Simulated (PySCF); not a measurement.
# C7H11F: runs on many settings

Aim: see how C7H11F (`C=C[C@H](F)/C=C/CC`) answers to the choice of functional, basis, grid and SCF options.

The runs use PySCF 2.14.0, with density-fitted response routines of our own; the level of theory stands in each step. All values are computed, except where a source is named. Atoms are numbered from 0 throughout.

**1. The molecule as given**

19 atoms, charge 0, multiplicity 1; geometry from: GFN2-xTB.

Bonds of the start (Å): C0–C1 1.32, C1–C2 1.50, C2–F3 1.38, C2–C4 1.50, C4–C5 1.32, C5–C6 1.49, C6–C7 1.53, C0–H8 1.08, C0–H9 1.08, C1–H10 1.08, C2–H11 1.10, C4–H12 1.08, C5–H13 1.08, C6–H14 1.09, C6–H15 1.09, C7–H16 1.09, C7–H17 1.09, C7–H18 1.09.

**2. Shielding tensors: PBE0/ANO-RCC-VDZP**

What the job is given:

```
{"job": {"kind": "nmr", "xc": "PBE0", "basis": "ANO-RCC-VDZP", "pop": true}, "charge": 0, "multiplicity": 1}
C     -3.625262     0.276010    -0.831714
C     -2.573283    -0.277149    -0.260293
C     -1.497321     0.483697     0.464569
F     -1.857923     1.811254     0.615227
C     -0.209551     0.404465    -0.304984
C      0.802081    -0.383583     0.015665
C      2.073937    -0.493318    -0.760912
C      3.278378    -0.132212     0.107895
H     -3.791245     1.339287    -0.791271
H     -4.363240    -0.311879    -1.349268
H     -2.394919    -1.342876    -0.294707
H     -1.371763     0.086230     1.481767
H     -0.176256     1.037146    -1.180592
H      0.745183    -1.003870     0.901882
H      2.035238     0.163023    -1.631766
H      2.186469    -1.522365    -1.114847
H      3.337949    -0.790745     0.971750
H      3.192341     0.892411     0.461920
H      4.199384    -0.226275    -0.462292
```

Method: GIAO PBE0/ANO-RCC-VDZP NMR shielding, non-relativistic, gas phase.

On the command line:

```bash
OMP_NUM_THREADS=1 python probes_run.py task.json out
```

One launch serves the whole session: the jobs run in the order shown.

The log of the run:

```text
coarse grid: 15512 points
cycle   1  E = -372.7695638800  dE =  8.678e-01  |g| = 5.822e-01  |ddm| = 5.814e+00
cycle   2  E = -372.7306288095  dE =  3.894e-02  |g| = 7.629e-01  |ddm| = 1.066e+00
cycle   3  E = -372.8445870046  dE = -1.140e-01  |g| = 1.142e-01  |ddm| = 6.218e-01
cycle   4  E = -372.8472733451  dE = -2.686e-03  |g| = 3.577e-02  |ddm| = 1.344e-01
cycle   5  E = -372.8475496673  dE = -2.763e-04  |g| = 1.387e-02  |ddm| = 4.245e-02
cycle   6  E = -372.8475935443  dE = -4.388e-05  |g| = 3.593e-03  |ddm| = 1.510e-02
cycle   7  E = -372.8475965358  dE = -2.991e-06  |g| = 7.307e-04  |ddm| = 3.712e-03
final grid: 149152 points
cycle   8  E = -372.8426825610  dE = -5.189e-05  |g| = 8.009e-03  |ddm| = 4.922e-02
cycle   9  E = -372.8426789342  dE =  3.627e-06  |g| = 9.144e-03  |ddm| = 1.617e-02
cycle  10  E = -372.8426994384  dE = -2.050e-05  |g| = 1.382e-03  |ddm| = 9.075e-03
cycle  11  E = -372.8426998179  dE = -3.795e-07  |g| = 2.544e-04  |ddm| = 1.324e-03
cycle  12  E = -372.8426998305  dE = -1.263e-08  |g| = 8.742e-05  |ddm| = 2.690e-04
cycle  13  E = -372.8426998323  dE = -1.709e-09  |g| = 2.765e-05  |ddm| = 1.028e-04
cycle  14  E = -372.8426998324  dE = -1.737e-10  |g| = 8.110e-06  |ddm| = 3.066e-05
converged SCF energy = -372.8426998324

GIAO shielding tensors (ppm)
atom      isotropic    diamagn.    paramagn.     s11        s22        s33       span
  0 C       78.087     245.450    -167.364    -28.199     77.067    185.392    213.590
  1 C       48.274     249.844    -201.569    -65.924     64.458    146.289    212.213
  2 C       93.735     244.406    -150.670     68.786     80.063    132.357     63.571
  3 F      397.592     470.807     -73.215    367.329    378.238    447.209     79.880
  4 C       57.096     252.436    -195.340    -44.688     81.983    133.993    178.682
  5 C       52.176     251.600    -199.425    -54.420     57.843    153.104    207.524
  6 C      159.720     242.330     -82.610    150.428    154.950    173.782     23.354
  7 C      174.249     237.651     -63.401    163.751    168.902    190.096     26.345
  8 H       25.909      31.687      -5.778     22.508     24.939     30.279      7.771
  9 H       26.285      28.896      -2.611     23.294     25.977     29.584      6.290
 10 H       25.731      32.492      -6.761     23.229     25.335     28.628      5.399
 11 H       26.360      32.802      -6.442     24.241     25.878     28.961      4.720
 12 H       25.992      35.458      -9.466     23.015     25.256     29.704      6.690
 13 H       25.823      36.307     -10.484     22.620     24.982     29.867      7.247
 14 H       29.711      32.361      -2.650     25.565     29.916     33.652      8.087
 15 H       29.578      30.639      -1.060     25.212     28.644     34.880      9.668
 16 H       30.786      29.110       1.677     26.962     29.074     36.323      9.361
 17 H       30.927      29.694       1.233     27.104     29.524     36.152      9.048
 18 H       30.546      26.346       4.201     26.265     27.949     37.424     11.159
```

Run time: 68 s. Hardware: 1 thread of Intel Xeon Platinum 8375C at 2.90GHz, shared host; peak memory 0.83 GiB.

The references, computed at this level on geometries of the same kind, shield at (ppm): ¹H TMS 31.76, ¹³C TMS 190.4, ¹⁹F CFCl3 179.1. Their shielding less the atom's gives the shift. The references are single molecules in the gas phase, so shifts against H2O, NH3, PH3, H3PO4 or CFCl3 are not on the usual liquid scales and can be off by tens of ppm. Atoms listed in one row are averaged.

```csv
atoms,environment,σ (ppm),δ (ppm)
C1,alkene CH,48.3,142.1
C5,alkene CH,52.2,138.2
C4,alkene CH,57.1,133.3
C0,terminal =CH2 carbon,78.1,112.3
C2,allylic sp3 CH bonded to F,93.7,96.7
C6,allylic sp3 CH2,159.7,30.7
C7,methyl carbon,174.2,16.1
H10,hydrogen on an alkene CH,25.73,6.03
H13,hydrogen on an alkene CH,25.82,5.94
H8,hydrogen on a terminal =CH2 carbon,25.91,5.86
H12,hydrogen on an alkene CH,25.99,5.77
H9,hydrogen on a terminal =CH2 carbon,26.29,5.48
H11,hydrogen on an allylic sp3 CH bonded to F,26.36,5.40
H15,hydrogen on an allylic sp3 CH2,29.58,2.19
H14,hydrogen on an allylic sp3 CH2,29.71,2.05
"H16, H17, H18",hydrogen on a methyl carbon,30.75,1.01
F3,fluorine on an sp3 carbon,397.6,-218.5
```

The run also stored atomic charges by several schemes (e):

```csv
atoms,Mulliken,IAO,Hirshfeld,ESP fit
C0,0.17,-0.32,-0.12,-0.36
C1,0.11,-0.16,-0.05,-0.24
C2,0.31,0.18,0.06,0.39
F3,-0.30,-0.34,-0.12,-0.28
C4,0.07,-0.17,-0.06,-0.34
C5,0.10,-0.13,-0.04,-0.22
C6,0.15,-0.26,-0.08,0.20
C7,0.25,-0.42,-0.14,-0.28
```

Mayer bond orders: C0–C1 1.89, C1–C2 1.00, C2–F3 0.94, C2–C4 1.01, C4–C5 1.82, C5–C6 1.02, C6–C7 1.00.

**3. TDDFT and polarisability: B3LYP/pcSseg-1**

The job, as its differences from that of step 2:

```diff
@@ -1,2 +1,2 @@
-{"job": {"kind": "nmr", "xc": "PBE0", "basis": "ANO-RCC-VDZP", "pop": true}, "charge": 0, "multiplicity": 1}
+{"job": {"kind": "uv", "xc": "B3LYP", "basis": "pcSseg-1", "nstates": 1, "ntriplets": 0, "tda": false}, "charge": 0, "multiplicity": 1}
 C     -3.625262     0.276010    -0.831714
```

Method: TDDFT B3LYP/pcSseg-1, vertical, gas phase, core orbitals frozen in the response.

The log of the run:

```text
coarse grid: 15512 points
cycle   1  E = -372.9752846844  dE =  8.022e-01  |g| = 6.438e-01  |ddm| = 3.758e+00
cycle   2  E = -372.9220991477  dE =  5.319e-02  |g| = 8.696e-01  |ddm| = 1.211e+00
cycle   3  E = -373.0607380587  dE = -1.386e-01  |g| = 1.263e-01  |ddm| = 7.375e-01
cycle   4  E = -373.0638347570  dE = -3.097e-03  |g| = 4.332e-02  |ddm| = 1.332e-01
cycle   5  E = -373.0642377071  dE = -4.030e-04  |g| = 1.649e-02  |ddm| = 4.232e-02
cycle   6  E = -373.0642980593  dE = -6.035e-05  |g| = 4.113e-03  |ddm| = 1.476e-02
cycle   7  E = -373.0643016806  dE = -3.621e-06  |g| = 9.498e-04  |ddm| = 4.026e-03
final grid: 149152 points
cycle   8  E = -373.1349922504  dE = -4.403e-05  |g| = 7.917e-03  |ddm| = 2.632e-02
cycle   9  E = -373.1349821484  dE =  1.010e-05  |g| = 1.081e-02  |ddm| = 1.477e-02
cycle  10  E = -373.1350063378  dE = -2.419e-05  |g| = 1.365e-03  |ddm| = 9.021e-03
cycle  11  E = -373.1350066959  dE = -3.581e-07  |g| = 2.304e-04  |ddm| = 1.259e-03
cycle  12  E = -373.1350067049  dE = -9.063e-09  |g| = 1.290e-04  |ddm| = 2.415e-04
cycle  13  E = -373.1350067087  dE = -3.795e-09  |g| = 2.107e-05  |ddm| = 1.104e-04
cycle  14  E = -373.1350067088  dE = -8.868e-11  |g| = 9.029e-06  |ddm| = 2.076e-05
converged SCF energy = -373.1350067088

Static polarisability (au): isotropic 80.246, principal 59.965 63.196 117.576

Singlet excitations
state   eV       nm        f      main configurations
  1   6.2802    197.4   0.33558   H->L 0.86
```

It took 39 s on 1 thread of Intel Xeon Platinum 8375C at 2.90GHz, shared host; peak memory 0.8 GiB.

The orbitals next to the gap, with their largest atomic shares:

```csv
orbital,eV,atoms
HOMO−3,-9.62,"C6 18 %, C7 15 %, F3 15 %"
HOMO−2,-9.04,"F3 25 %, C2 14 %, C1 12 %"
HOMO−1,-7.59,"C0 30 %, C1 27 %, C4 16 %"
HOMO,-7.16,"C4 28 %, C5 28 %, C0 18 %"
LUMO,-0.42,"C5 24 %, C0 23 %, C4 20 %"
LUMO+1,0.62,"C1 26 %, C0 22 %, C4 19 %"
LUMO+2,1.31,"H13 22 %, H16 11 %, H10 11 %"
```

With each of the 1 states as a Gaussian band of 0.4 eV half-width at 1/e, the curve within the window shown has maxima at 197 nm (ε 14,000) L/(mol cm). Beyond the last state computed it falls off for lack of states. The curve at chosen wavelengths:

(nm, ε (L/mol/cm)): (188, 7742), (189, 8753), (190, 9737), (191, 10664), (193, 12228), (194, 12813), (195, 13241), (196, 13501), (197, 13588), (198, 13503), (200, 12858), (201, 12329), (202, 11691), (203, 10965), (204, 10177), (205, 9350), (207, 7662), (208, 6839), (209, 6049), (210, 5303), (211, 4611), (212, 3975), (214, 2886), (215, 2431), (216, 2033), (217, 1688)

Further results of this job:

```csv
property,computed
dipole moment (D),2.08
polarisability (Å³),11.89
HOMO–LUMO gap (eV),6.74
−ε(HOMO) (eV),7.16
```

**4. TDDFT and polarisability: HF/def2-SVPD**

The job, as its differences from that of step 3:

```diff
@@ -1,2 +1,2 @@
-{"job": {"kind": "uv", "xc": "B3LYP", "basis": "pcSseg-1", "nstates": 1, "ntriplets": 0, "tda": false}, "charge": 0, "multiplicity": 1}
+{"job": {"kind": "uv", "xc": "HF", "basis": "def2-SVPD", "nstates": 1, "ntriplets": 2, "tda": true, "scf": {"aux": "def2-universal-jfit", "max_cycle": 69}}, "charge": 0, "multiplicity": 1}
 C     -3.625262     0.276010    -0.831714
```

Method: TDA HF/def2-SVPD, vertical, gas phase, core orbitals frozen in the response.

The log of the run:

```text
final grid: 149152 points
cycle   1  E = -370.4816884403  dE =  1.570e+00  |g| = 6.440e-01  |ddm| = 5.862e+00
cycle   2  E = -370.5859957388  dE = -1.043e-01  |g| = 3.217e-01  |ddm| = 1.562e+00
cycle   3  E = -370.6057339627  dE = -1.974e-02  |g| = 9.076e-02  |ddm| = 7.378e-01
cycle   4  E = -370.6080636785  dE = -2.330e-03  |g| = 1.722e-02  |ddm| = 2.497e-01
cycle   5  E = -370.6081501704  dE = -8.649e-05  |g| = 3.861e-03  |ddm| = 5.176e-02
cycle   6  E = -370.6081572777  dE = -7.107e-06  |g| = 1.436e-03  |ddm| = 2.036e-02
cycle   7  E = -370.6081582359  dE = -9.581e-07  |g| = 5.155e-04  |ddm| = 6.976e-03
cycle   8  E = -370.6081583693  dE = -1.334e-07  |g| = 1.369e-04  |ddm| = 2.276e-03
cycle   9  E = -370.6081583842  dE = -1.496e-08  |g| = 4.465e-05  |ddm| = 7.539e-04
cycle  10  E = -370.6081583855  dE = -1.300e-09  |g| = 1.438e-05  |ddm| = 2.424e-04
cycle  11  E = -370.6081583857  dE = -1.972e-10  |g| = 6.060e-06  |ddm| = 9.734e-05
converged SCF energy = -370.6081583857

Static polarisability (au): isotropic 85.236, principal 68.072 69.010 118.627

Singlet excitations
state   eV       nm        f      main configurations
  1   7.5419    164.4   1.16852   H->L+4 0.48, H->L 0.12, H->L+3 0.10

Triplet excitations (Tamm-Dancoff, eV): 3.8010 3.9298
```

It took 9.6 s on 1 thread of Intel Xeon Platinum 8375C at 2.90GHz, shared host; peak memory 0.78 GiB.

The run ended normally, but its values are not to be used for the molecule: the fitting basis def2-universal-jfit is not made for Coulomb and exchange fitting here. Its HOMO lies at -9.81 eV, against -7.16 eV in step 3 (B3LYP/pcSseg-1), a different level, so the two don't compare directly.

**5. NMR shieldings: KT2/cc-pVDZ**

The job, as its differences from that of step 4:

```diff
@@ -1,2 +1,2 @@
-{"job": {"kind": "uv", "xc": "HF", "basis": "def2-SVPD", "nstates": 1, "ntriplets": 2, "tda": true, "scf": {"aux": "def2-universal-jfit", "max_cycle": 69}}, "charge": 0, "multiplicity": 1}
+{"job": {"kind": "nmr", "xc": "KT2", "basis": "cc-pVDZ", "pop": true}, "charge": 0, "multiplicity": 1}
 C     -3.625262     0.276010    -0.831714
```

Level: GIAO KT2/cc-pVDZ NMR shielding, non-relativistic, gas phase.

The log of the run:

```text
coarse grid: 15512 points
cycle   1  E = -379.1383593682  dE =  7.525e-01  |g| = 7.554e-01  |ddm| = 8.250e+00
cycle   2  E = -378.9540429894  dE =  1.843e-01  |g| = 1.248e+00  |ddm| = 3.406e+00
cycle   3  E = -379.2571752921  dE = -3.031e-01  |g| = 2.119e-01  |ddm| = 2.078e+00
cycle   4  E = -379.2675399354  dE = -1.036e-02  |g| = 6.300e-02  |ddm| = 4.023e-01
cycle   5  E = -379.2683176309  dE = -7.777e-04  |g| = 3.628e-02  |ddm| = 1.286e-01
cycle   6  E = -379.2686581650  dE = -3.405e-04  |g| = 6.071e-03  |ddm| = 5.646e-02
cycle   7  E = -379.2686660848  dE = -7.920e-06  |g| = 2.706e-03  |ddm| = 1.258e-02
final grid: 149152 points
cycle   8  E = -379.2986093748  dE = -1.029e-04  |g| = 1.782e-02  |ddm| = 1.079e-01
cycle   9  E = -379.2984533482  dE =  1.560e-04  |g| = 3.350e-02  |ddm| = 7.450e-02
cycle  10  E = -379.2986688655  dE = -2.155e-04  |g| = 3.646e-03  |ddm| = 4.855e-02
cycle  11  E = -379.2986723809  dE = -3.515e-06  |g| = 9.174e-04  |ddm| = 6.171e-03
cycle  12  E = -379.2986725901  dE = -2.092e-07  |g| = 1.889e-04  |ddm| = 1.611e-03
cycle  13  E = -379.2986725996  dE = -9.505e-09  |g| = 5.261e-05  |ddm| = 3.612e-04
cycle  14  E = -379.2986726002  dE = -5.598e-10  |g| = 2.972e-05  |ddm| = 1.120e-04
converged SCF energy = -379.2986726002

GIAO shielding tensors (ppm)
atom      isotropic    diamagn.    paramagn.     s11        s22        s33       span
  0 C       95.692     250.749    -155.057      3.983     93.786    189.308    185.325
  1 C       67.969     257.474    -189.505    -28.795     81.821    150.879    179.674
  2 C      103.283     249.171    -145.888     80.053     92.067    137.730     57.677
  3 F      382.662     469.170     -86.507    354.031    377.158    416.799     62.768
  4 C       75.829     255.831    -180.001    -10.890     98.627    139.751    150.642
  5 C       72.084     256.366    -184.281    -18.326     77.585    156.994    175.320
  6 C      164.673     247.946     -83.273    154.142    160.474    179.402     25.260
  7 C      180.452     244.442     -63.991    170.147    174.904    196.304     26.157
  8 H       26.211      32.087      -5.876     23.433     24.902     30.298      6.865
  9 H       26.632      27.443      -0.811     24.041     26.132     29.723      5.682
 10 H       25.956      33.145      -7.189     23.750     25.440     28.678      4.928
 11 H       26.110      33.144      -7.034     24.092     25.620     28.618      4.527
 12 H       26.164      36.288     -10.125     23.403     25.484     29.604      6.201
 13 H       26.022      36.990     -10.968     23.314     25.070     29.683      6.369
 14 H       29.641      32.826      -3.185     25.813     29.785     33.324      7.511
 15 H       29.349      30.182      -0.833     25.192     28.447     34.409      9.217
 16 H       30.712      29.754       0.958     27.161     29.008     35.968      8.807
 17 H       30.796      30.550       0.247     27.228     29.439     35.722      8.494
 18 H       30.456      26.025       4.431     26.509     27.873     36.987     10.478
```

Run time: 50 s. Hardware: 1 thread of Intel Xeon Platinum 8375C at 2.90GHz, shared host; peak memory 0.7 GiB.

This run: δ C1 129.8, C5 125.7, C4 121.9, C0 102.1, H10 5.70, H13 5.64 ppm.

(Part 1 of 2 ends here.)
